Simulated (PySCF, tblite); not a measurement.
# C2H14B5N5OS, an adsorbate on a surface model (BN two rings, N edge): infrared bands, NMR shifts, interaction energy and core binding energies, part 3 of 4

tblite 0.8.0 and PySCF 2.14.0. Atoms count from 0, parts from 1. The steps go on from the part before.

## (6) Core-electron binding energies: SCAN, X2C

Job settings and geometry (Å):

```
{"job": {"kind": "xps", "holes": 2}, "charge": 0, "multiplicity": 1, "parts": [{"atoms": "0-18", "charge": 0, "multiplicity": 1}, {"atoms": "19-27", "charge": 0, "multiplicity": 1}]}
B     -1.904010     0.434258     0.255211
N     -0.784074     0.948034     0.932552
B      0.517829     0.364033     0.840422
N      1.625211     0.867065     1.585405
B      2.900132     0.259518     1.558035
N      3.039376    -0.883363     0.723109
B      1.998146    -1.409138    -0.071682
N      0.703794    -0.786051    -0.013599
B     -0.404385    -1.296614    -0.756106
N     -1.681266    -0.689781    -0.600249
S     -3.042874    -1.399637    -1.409659
H     -2.974960     0.894672     0.369355
H     -0.910148     1.743741     1.539347
H      1.480641     1.670187     2.177577
H      3.798105     0.678696     2.184517
H      3.939279    -1.336122     0.683588
H      2.178342    -2.341386    -0.759138
H     -0.283654    -2.204227    -1.486046
H     -2.980879    -0.680771    -2.543545
C     -0.568314    -3.515777     2.085062
C     -0.746554    -2.278533     2.959049
O      0.477152    -1.663745     3.291852
H     -0.128802    -3.240551     1.127829
H     -1.532103    -3.984318     1.903837
H      0.085267    -4.230592     2.580135
H     -1.198802    -2.553461     3.915852
H     -1.409338    -1.562094     2.452358
H      0.913170    -1.377967     2.480321
```

Method: delta-SCF UKS SCAN, pcX-2 on the ionised atom, pcseg-1 elsewhere, spin-free X2C.

Standard output:

```text
ground state, core basis on atom 2 (B), 301 functions
  cycle   1  E = -957.13752190  |g| = 9.66e-01
  cycle   2  E = -956.86530516  |g| = 1.47e+00
  cycle   3  E = -957.33786989  |g| = 1.68e-01
  cycle   4  E = -957.34415518  |g| = 5.99e-02
  cycle   5  E = -957.34494919  |g| = 1.92e-02
  cycle   6  E = -957.34501550  |g| = 9.29e-03
  cycle   7  E = -957.34503566  |g| = 2.79e-03
  cycle   8  E = -957.34503816  |g| = 1.25e-03
  cycle   9  E = -957.34503744  |g| = 3.04e-04
  E(ground) = -957.40069057 Eh
hole in B 1s of atom 2
  cycle   1  E = -949.71256078  |g| = 1.20e+00
  cycle   2  E = -947.24481409  |g| = 2.15e+00
  cycle   3  E = -949.87238009  |g| = 6.28e-01
  cycle   4  E = -950.10354131  |g| = 2.48e-01
  cycle   5  E = -950.12477136  |g| = 1.28e-01
  cycle   6  E = -950.13151585  |g| = 3.06e-02
  cycle   7  E = -950.13194720  |g| = 1.51e-02
  cycle   8  E = -950.13206168  |g| = 7.48e-03
  cycle   9  E = -950.13210304  |g| = 3.86e-03
  cycle  10  E = -950.13211556  |g| = 2.79e-03
  cycle  11  E = -950.13212285  |g| = 1.29e-03
  cycle  12  E = -950.13212424  |g| = 5.45e-04
  cycle  13  E = -950.13212455  |g| = 3.29e-04
  E(ion) = -950.18783372 Eh   <S^2> = 0.7862   hole on atom = 1.000   binding energy = 196.272 eV
ground state, core basis on atom 21 (O), 301 functions
  cycle   1  E = -957.37670325  |g| = 9.27e-02
  cycle   2  E = -957.37659492  |g| = 3.37e-02
  cycle   3  E = -957.37643853  |g| = 4.55e-02
  cycle   4  E = -957.37679041  |g| = 3.01e-03
  cycle   5  E = -957.37679384  |g| = 7.03e-04
  cycle   6  E = -957.37679424  |g| = 1.45e-04
  E(ground) = -957.42972601 Eh
hole in O 1s of atom 21
  cycle   1  E = -936.78769764  |g| = 2.22e+00
  cycle   2  E = -933.20975632  |g| = 2.87e+00
  cycle   3  E = -934.56575232  |g| = 1.74e+00
  cycle   4  E = -937.22598907  |g| = 8.66e-01
  cycle   5  E = -937.55043010  |g| = 3.07e-01
  cycle   6  E = -937.58470164  |g| = 1.91e-01
  cycle   7  E = -937.60008281  |g| = 6.25e-02
  cycle   8  E = -937.60179218  |g| = 1.67e-02
  cycle   9  E = -937.60191591  |g| = 7.10e-03
  cycle  10  E = -937.60194092  |g| = 3.29e-03
  cycle  11  E = -937.60194524  |g| = 1.09e-03
  cycle  12  E = -937.60194653  |g| = 3.52e-04
  E(ion) = -937.65565537 Eh   <S^2> = 0.7621   hole on atom = 1.000   binding energy = 538.080 eV

== part 1 alone, relaxed ==
ground state, core basis on atom 2 (B), 229 functions
  cycle   1  E = -802.19474179  |g| = 7.67e-01
  cycle   2  E = -802.01395472  |g| = 1.15e+00
  cycle   3  E = -802.32540821  |g| = 1.30e-01
  cycle   4  E = -802.32963476  |g| = 5.12e-02
  cycle   5  E = -802.33018340  |g| = 1.96e-02
  cycle   6  E = -802.33026754  |g| = 6.97e-03
  cycle   7  E = -802.33027964  |g| = 2.48e-03
  cycle   8  E = -802.33027891  |g| = 1.07e-03
  cycle   9  E = -802.33028010  |g| = 2.63e-04
  E(ground) = -802.37555536 Eh
hole in B 1s of atom 2
  cycle   1  E = -794.70477016  |g| = 1.19e+00
  cycle   2  E = -792.28035024  |g| = 2.12e+00
  cycle   3  E = -794.86685144  |g| = 6.19e-01
  cycle   4  E = -795.09443728  |g| = 2.43e-01
  cycle   5  E = -795.11459765  |g| = 1.27e-01
  cycle   6  E = -795.12124125  |g| = 2.97e-02
  cycle   7  E = -795.12164878  |g| = 1.47e-02
  cycle   8  E = -795.12175982  |g| = 7.15e-03
  cycle   9  E = -795.12180038  |g| = 3.67e-03
  cycle  10  E = -795.12181260  |g| = 2.68e-03
  cycle  11  E = -795.12181912  |g| = 1.35e-03
  cycle  12  E = -795.12182022  |g| = 5.22e-04
  cycle  13  E = -795.12182057  |g| = 3.38e-04
  E(ion) = -795.16743950 Eh   <S^2> = 0.7863   hole on atom = 1.000   binding energy = 196.143 eV

== part 2 alone, relaxed ==
ground state, core basis on atom 2 (O), 103 functions
  cycle   1  E = -154.95929057  |g| = 7.43e-01
  cycle   2  E = -154.77298540  |g| = 1.26e+00
  cycle   3  E = -155.05970632  |g| = 1.28e-01
  cycle   4  E = -155.06268746  |g| = 4.41e-02
  cycle   5  E = -155.06316002  |g| = 9.73e-03
  cycle   6  E = -155.06317629  |g| = 2.61e-03
  cycle   7  E = -155.06317808  |g| = 1.07e-03
  cycle   8  E = -155.06317852  |g| = 1.35e-04
  E(ground) = -155.06739630 Eh
hole in O 1s of atom 2
  cycle   1  E = -134.46764349  |g| = 2.21e+00
  cycle   2  E = -134.08172893  |g| = 2.16e+00
  cycle   3  E = -135.22288078  |g| = 3.83e-01
  cycle   4  E = -135.25882594  |g| = 1.10e-01
  cycle   5  E = -135.26424999  |g| = 3.70e-02
  cycle   6  E = -135.26492268  |g| = 6.52e-03
  cycle   7  E = -135.26494079  |g| = 2.00e-03
  cycle   8  E = -135.26494227  |g| = 9.91e-04
  cycle   9  E = -135.26494292  |g| = 3.24e-04
  E(ion) = -135.26999450 Eh   <S^2> = 0.7623   hole on atom = 1.000   binding energy = 538.715 eV
```

It took 88 s on 1 thread of Arm Neoverse V2, shared host; peak memory 1.3 GiB.

Binding energies by hole, beside the orbital energy of the ground state; the difference holds orbital relaxation and, for a density functional, its self-interaction error:

```csv
hole,stands for,environment,ΔSCF (eV),−ε (eV),⟨S²⟩
B1s on B2,B2,boron bonded to 3 N,196.27,180.8,0.786
O1s on O21,O21,"oxygen bonded to C, H",538.08,516.3,0.762
```

Against the parts alone, each relaxed by itself:

```csv
hole,alone (eV),in the cluster,change (eV)
B1s on B2,196.14,196.27,+0.13
O1s on O21,538.71,538.08,-0.63
```

## (7) Shielding tensors: BLYP/pcSseg-1 in cyclohexane

Settings changed since step 6:

```diff
@@ -1,2 +1,2 @@
-{"job": {"kind": "xps", "holes": 2}, "charge": 0, "multiplicity": 1, "parts": [{"atoms": "0-18", "charge": 0, "multiplicity": 1}, {"atoms": "19-27", "charge": 0, "multiplicity": 1}]}
+{"job": {"kind": "nmr", "xc": "BLYP", "basis": "pcSseg-1", "pop": false, "solvent": "cyclohexane"}, "charge": 0, "multiplicity": 1, "parts": [{"atoms": "0-18", "charge": 0, "multiplicity": 1}, {"atoms": "19-27", "charge": 0, "multiplicity": 1}]}
 B     -1.904010     0.434258     0.255211
```

Method: GIAO BLYP/pcSseg-1 NMR shielding, non-relativistic, IEF-PCM cyclohexane.

Standard output:

```text
coarse grid: 24304 points
cycle   1  E = -955.7809314256  dE =  1.676e+00  |g| = 1.193e+00  |ddm| = 4.853e+00
cycle   2  E = -955.0912380421  dE =  6.897e-01  |g| = 2.151e+00  |ddm| = 3.270e+00
cycle   3  E = -956.0663134499  dE = -9.751e-01  |g| = 2.393e-01  |ddm| = 2.552e+00
cycle   4  E = -956.0780439718  dE = -1.173e-02  |g| = 9.411e-02  |ddm| = 2.765e-01
cycle   5  E = -956.0798408509  dE = -1.797e-03  |g| = 3.311e-02  |ddm| = 8.291e-02
cycle   6  E = -956.0800341617  dE = -1.933e-04  |g| = 1.577e-02  |ddm| = 3.498e-02
cycle   7  E = -956.0800882927  dE = -5.413e-05  |g| = 4.173e-03  |ddm| = 1.397e-02
cycle   8  E = -956.0800916901  dE = -3.397e-06  |g| = 1.292e-03  |ddm| = 3.622e-03
final grid: 231584 points
cycle   9  E = -956.1969050747  dE = -1.299e-04  |g| = 1.755e-02  |ddm| = 6.310e-02
cycle  10  E = -956.1967530268  dE =  1.520e-04  |g| = 3.193e-02  |ddm| = 3.160e-02
cycle  11  E = -956.1969680784  dE = -2.151e-04  |g| = 2.603e-03  |ddm| = 2.125e-02
cycle  12  E = -956.1969696247  dE = -1.546e-06  |g| = 5.883e-04  |ddm| = 2.776e-03
cycle  13  E = -956.1969696922  dE = -6.755e-08  |g| = 2.244e-04  |ddm| = 6.295e-04
cycle  14  E = -956.1969697022  dE = -9.964e-09  |g| = 6.870e-05  |ddm| = 2.028e-04
cycle  15  E = -956.1969697032  dE = -1.001e-09  |g| = 1.771e-05  |ddm| = 6.411e-05
cycle  16  E = -956.1969697032  dE = -5.411e-11  |g| = 7.281e-06  |ddm| = 1.877e-05
converged SCF energy = -956.1969697032

GIAO shielding tensors (ppm)
atom      isotropic    diamagn.    paramagn.     s11        s22        s33       span
  0 B       62.134     200.282    -138.148     39.571     54.127     92.704     53.132
  1 N      123.794     329.451    -205.657     14.359    153.469    203.555    189.195
  2 B       72.537     202.124    -129.587     50.740     60.127    106.744     56.004
  3 N      124.790     327.761    -202.971     13.202    148.228    212.941    199.739
  4 B       66.563     197.952    -131.389     38.479     52.215    108.996     70.517
  5 N      107.731     322.929    -215.197    -38.351    137.917    223.628    261.979
  6 B       61.818     199.227    -137.409     35.515     47.800    102.139     66.623
  7 N       87.188     332.768    -245.580     -9.409      9.335    261.636    271.045
  8 B       56.579     200.855    -144.277     37.561     46.567     85.608     48.047
  9 N      128.611     329.527    -200.916    -22.315    177.625    230.524    252.839
 10 S      266.214    1054.309    -788.095   -166.619    223.895    741.365    907.984
 11 H       26.764      32.310      -5.546     23.445     27.903     28.944      5.499
 12 H       26.505      34.779      -8.274     21.744     27.142     30.631      8.887
 13 H       26.476      33.436      -6.960     21.794     27.072     30.562      8.768
 14 H       27.129      28.714      -1.585     24.419     27.317     29.650      5.231
 15 H       25.531      27.810      -2.279     21.770     25.214     29.609      7.838
 16 H       26.783      32.344      -5.561     24.250     27.610     28.489      4.239
 17 H       26.329      34.165      -7.837     23.427     26.411     29.148      5.721
 18 H       25.573      29.652      -4.079     19.598     22.748     34.374     14.776
 19 C      154.599     248.762     -94.163    137.716    151.109    174.971     37.254
 20 C      110.520     247.035    -136.515     81.105     95.994    154.461     73.356
 21 O      267.658     392.001    -124.343    234.705    267.831    300.438     65.733
 22 H       30.919      34.647      -3.728     26.909     29.803     36.046      9.138
 23 H       30.988      28.608       2.380     27.304     28.906     36.753      9.449
 24 H       30.716      26.820       3.897     27.741     28.054     36.354      8.614
 25 H       28.233      27.129       1.104     23.840     27.406     33.452      9.612
 26 H       28.338      35.894      -7.555     25.279     28.676     31.061      5.782
 27 H       32.561      38.392      -5.831     22.201     28.280     47.202     25.001

== part 1 alone, relaxed ==
coarse grid: 17328 points
cycle   1  E = -800.9802650555  dE =  1.492e+00  |g| = 9.093e-01  |ddm| = 4.148e+00
cycle   2  E = -800.5443170161  dE =  4.359e-01  |g| = 1.645e+00  |ddm| = 1.968e+00
cycle   3  E = -801.1577972233  dE = -6.135e-01  |g| = 1.789e-01  |ddm| = 1.425e+00
cycle   4  E = -801.1654260752  dE = -7.629e-03  |g| = 6.492e-02  |ddm| = 2.025e-01
cycle   5  E = -801.1661387695  dE = -7.127e-04  |g| = 3.184e-02  |ddm| = 6.042e-02
cycle   6  E = -801.1663486008  dE = -2.098e-04  |g| = 9.236e-03  |ddm| = 2.967e-02
cycle   7  E = -801.1663677164  dE = -1.912e-05  |g| = 2.835e-03  |ddm| = 9.234e-03
cycle   8  E = -801.1663695382  dE = -1.822e-06  |g| = 9.669e-04  |ddm| = 2.674e-03
final grid: 165728 points
cycle   9  E = -801.2409227329  dE = -9.078e-05  |g| = 1.463e-02  |ddm| = 3.938e-02
cycle  10  E = -801.2408048297  dE =  1.179e-04  |g| = 2.776e-02  |ddm| = 2.630e-02
cycle  11  E = -801.2409650794  dE = -1.602e-04  |g| = 1.593e-03  |ddm| = 1.818e-02
cycle  12  E = -801.2409656349  dE = -5.554e-07  |g| = 6.116e-04  |ddm| = 1.682e-03
cycle  13  E = -801.2409657007  dE = -6.588e-08  |g| = 2.556e-04  |ddm| = 5.312e-04
cycle  14  E = -801.2409657159  dE = -1.515e-08  |g| = 4.416e-05  |ddm| = 2.205e-04
cycle  15  E = -801.2409657163  dE = -3.859e-10  |g| = 2.308e-05  |ddm| = 5.123e-05
converged SCF energy = -801.2409657163

GIAO shielding tensors (ppm)
atom      isotropic    diamagn.    paramagn.     s11        s22        s33       span
  0 B       62.668     198.004    -135.336     39.812     56.031     92.160     52.348
  1 N      124.749     326.657    -201.908     15.451    157.780    201.016    185.565
  2 B       72.568     199.117    -126.549     51.826     60.998    104.880     53.054
  3 N      127.885     325.733    -197.849     16.734    157.146    209.774    193.040
  4 B       67.051     197.267    -130.216     38.246     54.807    108.101     69.855
  5 N      108.779     322.505    -213.727    -37.963    142.734    221.565    259.528
  6 B       62.289     197.825    -135.536     36.117     49.967    100.784     64.667
  7 N       86.218     330.291    -244.073    -11.106      9.512    260.249    271.354
  8 B       57.224     198.206    -140.982     38.865     48.574     84.234     45.369
  9 N      130.000     326.943    -196.943    -20.868    181.845    229.022    249.890
 10 S      267.509    1052.363    -784.854   -161.101    224.069    739.560    900.661
 11 H       26.800      30.561      -3.762     23.448     27.693     29.258      5.810
 12 H       26.613      32.594      -5.981     21.554     27.637     30.647      9.093
 13 H       26.587      32.115      -5.528     21.562     27.703     30.496      8.934
 14 H       27.141      28.796      -1.655     24.373     27.709     29.341      4.968
 15 H       25.610      28.366      -2.755     21.699     25.677     29.455      7.756
 16 H       26.857      31.777      -4.920     23.892     28.028     28.652      4.759
 17 H       26.434      32.525      -6.091     22.909     26.619     29.776      6.867
 18 H       25.618      28.142      -2.524     19.729     22.965     34.158     14.429

== part 2 alone, relaxed ==
coarse grid: 6984 points
cycle   1  E = -154.7964912192  dE =  1.589e-01  |g| = 7.913e-01  |ddm| = 2.398e+00
cycle   2  E = -154.5204155730  dE =  2.761e-01  |g| = 1.423e+00  |ddm| = 2.020e+00
cycle   3  E = -154.9132083810  dE = -3.928e-01  |g| = 1.409e-01  |ddm| = 1.568e+00
cycle   4  E = -154.9164836909  dE = -3.275e-03  |g| = 6.376e-02  |ddm| = 1.383e-01
cycle   5  E = -154.9174434852  dE = -9.598e-04  |g| = 9.005e-03  |ddm| = 4.996e-02
cycle   6  E = -154.9174603129  dE = -1.683e-05  |g| = 1.475e-03  |ddm| = 7.449e-03
cycle   7  E = -154.9174606803  dE = -3.674e-07  |g| = 6.877e-04  |ddm| = 1.355e-03
final grid: 65856 points
cycle   8  E = -154.9596163923  dE = -2.510e-05  |g| = 7.962e-03  |ddm| = 1.650e-02
cycle   9  E = -154.9595917202  dE =  2.467e-05  |g| = 1.303e-02  |ddm| = 1.438e-02
cycle  10  E = -154.9596311679  dE = -3.945e-05  |g| = 1.284e-03  |ddm| = 9.149e-03
cycle  11  E = -154.9596314466  dE = -2.787e-07  |g| = 2.550e-04  |ddm| = 1.034e-03
cycle  12  E = -154.9596314591  dE = -1.258e-08  |g| = 2.423e-05  |ddm| = 1.969e-04
cycle  13  E = -154.9596314593  dE = -1.190e-10  |g| = 4.048e-06  |ddm| = 2.236e-05
converged SCF energy = -154.9596314593

GIAO shielding tensors (ppm)
atom      isotropic    diamagn.    paramagn.     s11        s22        s33       span
  0 C      154.545     247.672     -93.127    135.673    150.278    177.685     42.012
  1 C      109.481     242.085    -132.604     78.616     96.448    153.379     74.763
  2 O      273.574     388.307    -114.733    233.599    280.335    306.788     73.189
  3 H       30.746      30.913      -0.167     28.080     29.098     35.059      6.979
  4 H       30.579      29.988       0.592     27.326     27.990     36.422      9.096
  5 H       30.399      30.303       0.096     27.723     28.453     35.022      7.299
  6 H       27.842      29.261      -1.420     23.562     27.932     32.030      8.468
  7 H       27.435      29.698      -2.263     22.523     27.557     32.225      9.701
  8 H       31.708      32.420      -0.712     24.021     29.656     41.446     17.425
```

It took 97 s on 1 thread of Arm Neoverse V2, shared host; peak memory 1.4 GiB.

In short: σ C20 110.5, C19 154.6, B8 56.6, B6 61.8, H15 25.53, H18 25.57 ppm.

(Continued in part 4 of 4.)
